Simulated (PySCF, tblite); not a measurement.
# C₆H₁₂AsP: infrared bands, NMR shifts, electronic excitations and core binding energies in gas and solvents

Aim: compute the infrared bands, NMR shifts, electronic excitations and core binding energies of C₆H₁₂AsP (`C#CCP(C)[As](C)C`), and see what a dielectric continuum does where one was used.

Computed with tblite 0.8.0 and PySCF 2.14.0, with density-fitted response routines of our own, on a single molecule, in the gas phase or a continuum. Atoms count from 0, in the outputs and in this text.

### Step 1. The molecule as given

20 atoms, charge 0, multiplicity 1; geometry from: force field or distance geometry start.

Bonds of the start (Å): C0–C1 1.21, C1–C2 1.46, C2–P3 1.88, P3–C4 1.87, P3–As5 2.33, As5–C6 1.97, As5–C7 1.98, C0–H8 1.05, C2–H9 1.11, C2–H10 1.11, C4–H11 1.11, C4–H12 1.11, C4–H13 1.11, C6–H14 1.10, C6–H15 1.10, C6–H16 1.11, C7–H17 1.11, C7–H18 1.12, C7–H19 1.11.

### Step 2. Relaxing the molecule with GFN2-xTB

Job settings and geometry (Å):

```
{"job": {"kind": "relax", "xc": "GFN2-xTB", "basis": "xTB"}, "charge": 0, "multiplicity": 1}
C      3.765200     1.361400    -1.119000
C      2.817100     0.992800    -0.465900
C      1.696500     0.526800     0.351400
P      0.195200     0.288000    -0.756700
C      0.758100    -1.333900    -1.493700
As    -1.102300    -0.713300     0.898400
C     -2.654900    -0.915000    -0.295700
C     -1.710900     1.025500     1.616000
H      4.581900     1.691000    -1.698500
H      1.954800    -0.412800     0.872600
H      1.449900     1.301700     1.106500
H      1.081200    -2.047800    -0.713400
H      1.598700    -1.139900    -2.184600
H     -0.074600    -1.782300    -2.074800
H     -2.480700    -1.756200    -0.983800
H     -2.824700     0.008600    -0.868700
H     -3.556900    -1.127800     0.320400
H     -2.000500     1.698900     0.784400
H     -2.598400     0.858200     2.271400
H     -0.899800     1.486700     2.213800
```

The run is started by

```sh
$ OMP_NUM_THREADS=1 python probes_run.py task.json out
```

This one command runs all jobs of the session in turn.

What it wrote:

```text
step      E/eV     max force
  0    -646.78790    1.090
  1    -646.83435    2.043
  2    -646.85155    1.603
  3    -646.87938    0.182
  4    -646.88273    0.166
  5    -646.88748    0.147
  6    -646.88954    0.169
  7    -646.89259    0.131
  8    -646.89415    0.108
  9    -646.89574    0.134
 10    -646.89723    0.136
 11    -646.89867    0.089
 12    -646.89970    0.066
 13    -646.90045    0.058
 14    -646.90112    0.076
 15    -646.90180    0.086
 16    -646.90238    0.077
 17    -646.90276    0.051
 18    -646.90301    0.041
 19    -646.90320    0.039
 20    -646.90336    0.044
 21    -646.90350    0.042
 22    -646.90359    0.031
 23    -646.90367    0.023
 24    -646.90375    0.028
 25    -646.90388    0.046
 26    -646.90411    0.067
 27    -646.90450    0.080
 28    -646.90497    0.066
 29    -646.90534    0.034
 30    -646.90555    0.028
 31    -646.90570    0.032
 32    -646.90587    0.039
 33    -646.90605    0.036
 34    -646.90622    0.035
 35    -646.90638    0.036
 36    -646.90657    0.034
 37    -646.90677    0.036
 38    -646.90693    0.024
 39    -646.90703    0.022
 40    -646.90710    0.022
 41    -646.90721    0.032
 42    -646.90737    0.042
 43    -646.90755    0.038
 44    -646.90770    0.026
 45    -646.90778    0.018
 46    -646.90783    0.014
 47    -646.90786    0.015
 48    -646.90788    0.014
 49    -646.90791    0.014
 50    -646.90794    0.014
 51    -646.90797    0.018
 52    -646.90801    0.026
 53    -646.90806    0.027
 54    -646.90810    0.020
 55    -646.90813    0.013
 56    -646.90815    0.012
 57    -646.90816    0.014
 58    -646.90818    0.014
 59    -646.90819    0.014
 60    -646.90821    0.011
 61    -646.90822    0.009
```

The steps of the relaxation: (not every step is listed)

```
step  energy from step 0 (eV)  largest force (eV/Å)
   0                   0.0000                1.0904
   1                  -0.0464                2.0434
   2                  -0.0636                1.6030
   3                  -0.0915                0.1816
   4                  -0.0948                0.1658
   5                  -0.0996                0.1466
   6                  -0.1016                0.1686
   7                  -0.1047                0.1314
   8                  -0.1062                0.1085
  12                  -0.1118                0.0662
  16                  -0.1145                0.0772
  20                  -0.1155                0.0443
  24                  -0.1158                0.0282
  28                  -0.1171                0.0657
  32                  -0.1180                0.0387
  36                  -0.1187                0.0344
  40                  -0.1192                0.0220
  44                  -0.1198                0.0257
  48                  -0.1200                0.0137
  52                  -0.1201                0.0256
  56                  -0.1202                0.0117
  57                  -0.1203                0.0141
  58                  -0.1203                0.0145
  59                  -0.1203                0.0137
  60                  -0.1203                0.0114
  61                  -0.1203                0.0087
```

Close pairs (by a distance rule), those that changed most:

```
  bond  before (Å)  after (Å)  change (Å)
C7–H18       1.116      1.090      -0.026
C6–H16       1.113      1.090      -0.023
 C1–C2       1.463      1.440      -0.023
C4–H13       1.110      1.089      -0.021
C7–H17       1.109      1.089      -0.020
C7–H19       1.108      1.089      -0.019
C4–H12       1.105      1.089      -0.016
C4–H11       1.106      1.090      -0.016
```

The end geometry stands in the next job.

### Step 3. Harmonic vibrations with GFN2-xTB

Job settings and geometry (Å):

```
{"job": {"kind": "ir", "xc": "GFN2-xTB", "basis": "xTB"}, "charge": 0, "multiplicity": 1}
C      3.743707     1.305420    -1.144722
C      2.835649     0.964576    -0.442253
C      1.714457     0.545010     0.358891
P      0.207072     0.256404    -0.734188
C      0.808657    -1.306553    -1.540298
As    -1.133506    -0.693652     0.918622
C     -2.688294    -0.955133    -0.271901
C     -1.729804     1.045462     1.646878
H      4.552158     1.611435    -1.738424
H      1.962603    -0.371463     0.905886
H      1.462291     1.333641     1.075923
H      1.099201    -2.057799    -0.805642
H      1.665415    -1.063117    -2.167419
H      0.017153    -1.705613    -2.173267
H     -2.562875    -1.848389    -0.882072
H     -2.821437    -0.097847    -0.929814
H     -3.589811    -1.080726     0.327260
H     -1.902686     1.761205     0.844579
H     -2.657441     0.910365     2.202344
H     -0.987658     1.457451     2.329611
```

What it wrote:

```text
mode    cm-1     km/mol
  1      32.1      1.47
  2      46.3      0.64
  3      77.5      0.50
  4     117.0      0.16
  5     126.8      0.82
  6     138.5      1.19
  7     159.6      0.11
  8     165.2      0.07
  9     174.4      0.39
 10     202.6      0.36
 11     220.7      0.67
 12     263.0      0.42
 13     298.4      0.34
 14     352.2      6.62
 15     418.2      1.03
 16     569.2     49.45
 17     571.7     29.99
 18     617.7     38.00
 19     635.7     21.16
 20     698.6     13.62
 21     730.5     22.94
 22     765.0      5.58
 23     785.4      2.63
 24     803.6      1.65
 25     818.0     58.08
 26     856.8     54.21
 27     882.7      4.49
 28     907.5     35.21
 29    1003.5     14.60
 30    1106.3      1.98
 31    1176.7      4.70
 32    1306.3      0.22
 33    1316.0      2.74
 34    1318.3      0.43
 35    1395.8      0.81
 36    1444.0      3.41
 37    1454.0      0.77
 38    1456.4      3.75
 39    1462.1      1.72
 40    1465.8      3.62
 41    1472.0      1.33
 42    2283.7     28.72
 43    2897.2     14.35
 44    2920.7     16.53
 45    2972.0      8.85
 46    2979.6      4.71
 47    2983.0      5.44
 48    2984.3     88.05
 49    2987.1     29.91
 50    2992.0     38.36
 51    2995.4     18.96
 52    3001.4     17.78
 53    3004.4     10.07
 54    3398.6      4.07
```

Which atoms move in the most intense modes:

```
cm⁻¹  km/mol                                   atoms
 569    49.5                       C7 60 %, As5 17 %
 572    30.0                       C6 61 %, As5 15 %
 618    38.0               H8 62 %, C2 13 %, P3 11 %
 818    58.1  H16 25 %, H15 19 %, H18 17 %, H17 13 %
 857    54.2  H14 22 %, H19 22 %, H15 12 %, H17 12 %
 908    35.2             H13 27 %, H11 26 %, C4 14 %
2984    88.0                      H18 38 %, H16 33 %
2992    38.4                      H19 68 %, H18 14 %
```

### Step 4. Relaxing the molecule at PBE0-D3(BJ)/def2-SVP

Job settings and geometry (Å):

```
{"job": {"xc": "PBE0", "basis": "def2-SVP", "d3": "d3bj", "grid": 1, "shake": 0.01, "kind": "geom"}, "charge": 0, "multiplicity": 1}
C      3.764120     1.279860    -1.140540
C      2.829970     0.960050    -0.444410
C      1.694260     0.542690     0.350240
P      0.240300     0.258660    -0.737710
C      0.805840    -1.313230    -1.550850
As    -1.137410    -0.688830     0.916240
C     -2.678720    -0.957130    -0.271660
C     -1.714350     1.050910     1.641830
H      4.550330     1.616840    -1.719070
H      1.959910    -0.373900     0.915910
H      1.453430     1.330720     1.084750
H      1.105000    -2.056880    -0.798940
H      1.637130    -1.052900    -2.177020
H      0.000470    -1.702850    -2.166260
H     -2.567320    -1.859150    -0.881810
H     -2.821960    -0.083790    -0.922340
H     -3.587870    -1.069610     0.325200
H     -1.911940     1.767050     0.850400
H     -2.659590     0.902540     2.204640
H     -1.012600     1.464350     2.334520
```

What it wrote:

```text
step   0  E = -2811.80329176  max force = 0.028312
step   1  E = -2811.80772096  max force = 0.007458
step   2  E = -2811.80789537  max force = 0.000850
step   3  E = -2811.80792353  max force = 0.000700
step   4  E = -2811.80794069  max force = 0.000661
step   5  E = -2811.80794889  max force = 0.000764
step   6  E = -2811.80795352  max force = 0.000419
optimisation converged
```

Run time: 2.2 min. Hardware: 1 thread of Intel Xeon Platinum 8559C, shared host; peak memory 0.89 GiB.

Along the way:

```
step  energy from step 0 (eV)  largest force component (eV/Å)
   0                   0.0000                          1.4559
   1                  -0.1205                          0.3835
   2                  -0.1253                          0.0437
   3                  -0.1260                          0.0360
   4                  -0.1265                          0.0340
   5                  -0.1267                          0.0393
   6                  -0.1269                          0.0215
```

Distances of close pairs at the start and the end, largest changes first:

```
  bond  before (Å)  after (Å)  change (Å)
 C2–P3       1.838      1.885      +0.047
 C0–H8       1.033      1.074      +0.041
C7–H19       1.069      1.100      +0.031
C4–H12       1.073      1.101      +0.028
C4–H13       1.086      1.100      +0.014
C7–H17       1.085      1.100      +0.014
P3–As5       2.352      2.341      -0.011
C7–H18       1.110      1.100      -0.010
```

The end geometry stands in the next job.

```
                         at the end point                value
  point group (found at 0.08 Å tolerance)                   C1
rotational constants (GHz, main isotopes)  2.479, 0.654, 0.575
                        dipole moment (D)                 0.92
```

### Step 5. NMR shieldings: PBE0/pcSseg-1

Job settings and geometry (Å):

```
{"job": {"kind": "nmr", "xc": "PBE0", "basis": "pcSseg-1"}, "charge": 0, "multiplicity": 1}
C      3.854277     1.384004    -0.993902
C      2.895078     1.079977    -0.318588
C      1.729013     0.678748     0.444737
P      0.265087     0.323443    -0.688249
C      0.924933    -1.194099    -1.523380
As    -1.079410    -0.722454     0.917527
C     -2.574282    -1.072664    -0.316999
C     -1.787499     0.949618     1.683580
H      4.711819     1.658595    -1.579569
H      1.964184    -0.204111     1.064661
H      1.427344     1.489626     1.129057
H      1.246645    -1.974397    -0.815626
H      1.785066    -0.899264    -2.144184
H      0.152317    -1.607372    -2.188862
H     -2.325719    -1.929438    -0.959718
H     -2.796040    -0.197136    -0.944645
H     -3.465404    -1.333685     0.272881
H     -2.075250     1.663765     0.898231
H     -2.666332     0.711653     2.301085
H     -1.028097     1.407930     2.333759
```

Method: GIAO PBE0/pcSseg-1 NMR shielding, non-relativistic, gas phase.

What it wrote:

```text
coarse grid: 74488 points
cycle   1  E = -2811.9848342784  dE = -3.021e-01  |g| = 8.288e-01  |ddm| = 4.306e+00
cycle   2  E = -2811.9726306679  dE =  1.220e-02  |g| = 7.302e-01  |ddm| = 1.094e+00
cycle   3  E = -2812.0556929705  dE = -8.306e-02  |g| = 1.374e-01  |ddm| = 6.658e-01
cycle   4  E = -2812.0596154415  dE = -3.922e-03  |g| = 5.484e-02  |ddm| = 2.029e-01
cycle   5  E = -2812.0603236124  dE = -7.082e-04  |g| = 2.239e-02  |ddm| = 5.808e-02
cycle   6  E = -2812.0604496009  dE = -1.260e-04  |g| = 3.205e-03  |ddm| = 2.193e-02
cycle   7  E = -2812.0604520512  dE = -2.450e-06  |g| = 1.236e-03  |ddm| = 4.208e-03
final grid: 156712 points
cycle   8  E = -2812.0605325950  dE =  1.867e-07  |g| = 1.594e-03  |ddm| = 4.427e-03
cycle   9  E = -2812.0605319682  dE =  6.268e-07  |g| = 2.203e-03  |ddm| = 3.714e-03
cycle  10  E = -2812.0605332312  dE = -1.263e-06  |g| = 3.183e-04  |ddm| = 2.184e-03
cycle  11  E = -2812.0605332559  dE = -2.465e-08  |g| = 5.064e-05  |ddm| = 2.599e-04
cycle  12  E = -2812.0605332565  dE = -5.821e-10  |g| = 9.025e-06  |ddm| = 4.935e-05
converged SCF energy = -2812.0605332565

GIAO shielding tensors (ppm)
atom      isotropic    diamagn.    paramagn.     s11        s22        s33       span
  0 C      108.386     258.141    -149.755     34.325     38.194    252.639    218.313
  1 C      100.991     256.852    -155.861     -0.101      7.601    295.475    295.576
  2 C      165.825     256.228     -90.403    152.447    167.250    177.778     25.332
  3 P      351.528     967.933    -616.404    292.840    352.751    408.993    116.153
  4 C      173.854     254.301     -80.447    163.894    169.066    188.602     24.708
  5 As    1422.984    2878.498   -1455.513   1312.925   1413.226   1542.802    229.878
  6 C      173.422     249.780     -76.358    163.833    167.644    188.788     24.956
  7 C      173.039     249.776     -76.737    164.435    165.876    188.806     24.371
  8 H       29.337      32.774      -3.437     23.878     24.162     39.970     16.092
  9 H       29.008      30.249      -1.242     22.553     31.048     33.422     10.869
 10 H       29.072      29.817      -0.745     21.954     30.734     34.529     12.575
 11 H       30.262      31.645      -1.383     25.655     28.533     36.598     10.943
 12 H       29.502      30.662      -1.160     23.836     27.803     36.868     13.032
 13 H       30.265      31.587      -1.322     24.937     28.657     37.203     12.266
 14 H       30.409      30.570      -0.162     24.577     28.241     38.408     13.832
 15 H       30.265      30.789      -0.524     25.210     28.236     37.350     12.140
 16 H       30.348      29.075       1.273     24.883     26.883     39.279     14.396
 17 H       30.240      30.744      -0.504     25.311     28.156     37.252     11.941
 18 H       30.352      29.171       1.181     24.881     26.897     39.278     14.397
 19 H       30.471      30.519      -0.048     24.644     28.475     38.293     13.649
```

Run time: 45 s. Hardware: 1 thread of Intel Xeon Platinum 8559C, shared host; peak memory 1 GiB.

The references, computed at this level on geometries of the same kind, shield at (ppm): 1H TMS 31.27, 13C TMS 184.4, 31P H3PO4 310.1, 75As AsH3 1910. Their shielding less the atom's gives the shift. The references are single molecules in the gas phase, so shifts against H2O, NH3, PH3, H3PO4 or CFCl3 are not on the usual liquid scales and can be off by tens of ppm. Shifts against hydride references such as AlH4− lie on their own scale. Atoms listed in one row are averaged.

```
                       atoms                                    environment  σ (ppm)  δ (ppm)
                          C1                                  alkyne carbon    101.0     83.4
                          C0                         terminal alkyne carbon    108.4     76.0
                          C2                propargylic sp3 CH2 bonded to P    165.8     18.6
                      C6, C7                     methyl carbon bonded to As    173.2     11.2
                          C4                      methyl carbon bonded to P    173.9     10.6
                     H9, H10  hydrogen on a propargylic sp3 CH2 bonded to P    29.04     2.23
                          H8           hydrogen on a terminal alkyne carbon    29.34     1.93
               H11, H12, H13        hydrogen on a methyl carbon bonded to P    30.01     1.26
H14, H15, H16, H17, H18, H19       hydrogen on a methyl carbon bonded to As    30.35     0.92
                          P3                   phosphorus bonded to 2 C, As    351.5    -41.4
                         As5                       arsenic bonded to 2 C, P     1423      487
```

Charges from the same density, by scheme (e):

```
 atoms  Mulliken    IAO  Hirshfeld  ESP fit
    C0     -0.37  -0.26      -0.13    -0.38
    C1      0.18  -0.03      -0.05    -0.05
    C2     -0.38  -0.44      -0.10    -0.15
    P3      0.22   0.30       0.10    -0.09
    C4     -0.50  -0.60      -0.17    -0.36
   As5     -0.08   0.34       0.16    -0.09
C6, C7     -0.42  -0.60      -0.18    -0.29
```

Mayer bond orders: C0–C1 2.53, C1–C2 1.13, C2–P3 0.91, P3–C4 0.97, P3–As5 0.98, As5–C6 1.02, As5–C7 1.01.

### Step 6. TDDFT and polarisability: CAM-B3LYP/def2-SVPD

Same as in step 5 but for these lines:

```diff
@@ -1,2 +1,2 @@
-{"job": {"kind": "nmr", "xc": "PBE0", "basis": "pcSseg-1"}, "charge": 0, "multiplicity": 1}
+{"job": {"kind": "uv", "xc": "CAM-B3LYP", "basis": "def2-SVPD", "ip": true}, "charge": 0, "multiplicity": 1}
 C      3.854277     1.384004    -0.993902
```

Level: TDDFT CAM-B3LYP/def2-SVPD, vertical, gas phase, core orbitals frozen in the response.

What it wrote:

```text
coarse grid: 74488 points
cycle   1  E = -2812.4254617598  dE = -1.330e-01  |g| = 4.118e-01  |ddm| = 9.336e+00
cycle   2  E = -2812.4454994540  dE = -2.004e-02  |g| = 3.269e-01  |ddm| = 1.686e+00
cycle   3  E = -2812.4672842213  dE = -2.178e-02  |g| = 6.426e-02  |ddm| = 6.163e-01
cycle   4  E = -2812.4679930239  dE = -7.088e-04  |g| = 4.180e-02  |ddm| = 1.533e-01
cycle   5  E = -2812.4684252329  dE = -4.322e-04  |g| = 9.576e-03  |ddm| = 1.020e-01
cycle   6  E = -2812.4684494071  dE = -2.417e-05  |g| = 2.061e-03  |ddm| = 2.685e-02
cycle   7  E = -2812.4684507542  dE = -1.347e-06  |g| = 5.127e-04  |ddm| = 7.200e-03
final grid: 156712 points
cycle   8  E = -2812.4684921124  dE = -1.321e-07  |g| = 4.582e-04  |ddm| = 6.641e-03
cycle   9  E = -2812.4684921144  dE = -1.973e-09  |g| = 4.686e-04  |ddm| = 1.575e-03
cycle  10  E = -2812.4684921714  dE = -5.699e-08  |g| = 5.015e-05  |ddm| = 6.606e-04
cycle  11  E = -2812.4684921719  dE = -5.630e-10  |g| = 2.556e-05  |ddm| = 1.220e-04
converged SCF energy = -2812.4684921719

Static polarisability (au): isotropic 135.335, principal 103.880 123.682 178.442

Singlet excitations
state   eV       nm        f      main configurations
  1   5.3869    230.2   0.29633   H->L 0.93
  2   5.4793    226.3   0.05790   H->L+1 0.87
  3   6.1867    200.4   0.00789   H->L+2 0.60, H->L+3 0.16, H->L+4 0.12
  4   6.3346    195.7   0.00853   H-1->L 0.15, H-1->L+7 0.11
  5   6.3738    194.5   0.00178   H->L+2 0.23, H->L+3 0.21, H->L+4 0.19
  6   6.4609    191.9   0.02823   H-1->L 0.42
  7   6.5706    188.7   0.03485   H-1->L+3 0.18, H-2->L 0.17
  8   6.6289    187.0   0.13597   H->L+4 0.53, H->L+3 0.31
  9   6.6661    186.0   0.00187   H-3->L 0.20, H-2->L 0.17, H-1->L+7 0.09
 10   6.8691    180.5   0.01991   H->L+6 0.52, H->L+3 0.10, H->L+7 0.09

Triplet excitations (Tamm-Dancoff, eV): 4.0666 4.9553 5.2322 5.3905
Vertical ionisation energy (delta-SCF) = 7.9540 eV
```

It took 2.6 min on 1 thread of Intel Xeon Platinum 8559C, shared host; peak memory 1.4 GiB.

Frontier orbitals and where they lie:

```
orbital     eV                       atoms
 HOMO−3  -9.30  C0 23 %, C1 23 %, As5 17 %
 HOMO−2  -9.03  C0 23 %, C1 22 %, As5 17 %
 HOMO−1  -8.73   C0 26 %, C1 22 %, P3 18 %
   HOMO  -7.38   P3 39 %, As5 37 %, C4 5 %
   LUMO   0.74   As5 32 %, P3 23 %, C7 6 %
 LUMO+1   1.11  As5 16 %, C6 12 %, P3 10 %
 LUMO+2   1.36     C7 13 %, C6 8 %, C2 8 %
```

With each of the 10 states as a Gaussian band of 0.4 eV half-width at 1/e, the curve within the window shown has maxima at 230 nm (ε 14,000), 188 nm (ε 8,900) L/(mol cm). Beyond the last state computed it falls off for lack of states. The curve at chosen wavelengths:

nm, ε (L/mol/cm) and a bar:
```
      173       1570 
      176       3037 ####
      180       5637 ##########
      183       7489 ##############
      187       8817 #################
      190       8621 #################
      194       7087 #############
      197       5539 ##########
      201       3768 ######
      204       3047 ####
      207       3031 ####
      211       4190 #######
      214       5854 ##########
      218       8726 #################
      221      10934 ######################
      225      13244 ############################
      228      14131 ##############################
      231      14152 ##############################
      235      12948 ###########################
      238      11376 #######################
      242       8871 ##################
      245       6986 #############
      249       4767 ########
      252       3427 #####
      256       2093 ##
      259       1394
```

Ground-state properties from the same run:

```
           property  computed
  dipole moment (D)      0.93
polarisability (Å³)     20.05
 HOMO–LUMO gap (eV)      8.12
      −ε(HOMO) (eV)      7.38
```

(Part 1 of 2 ends here.)
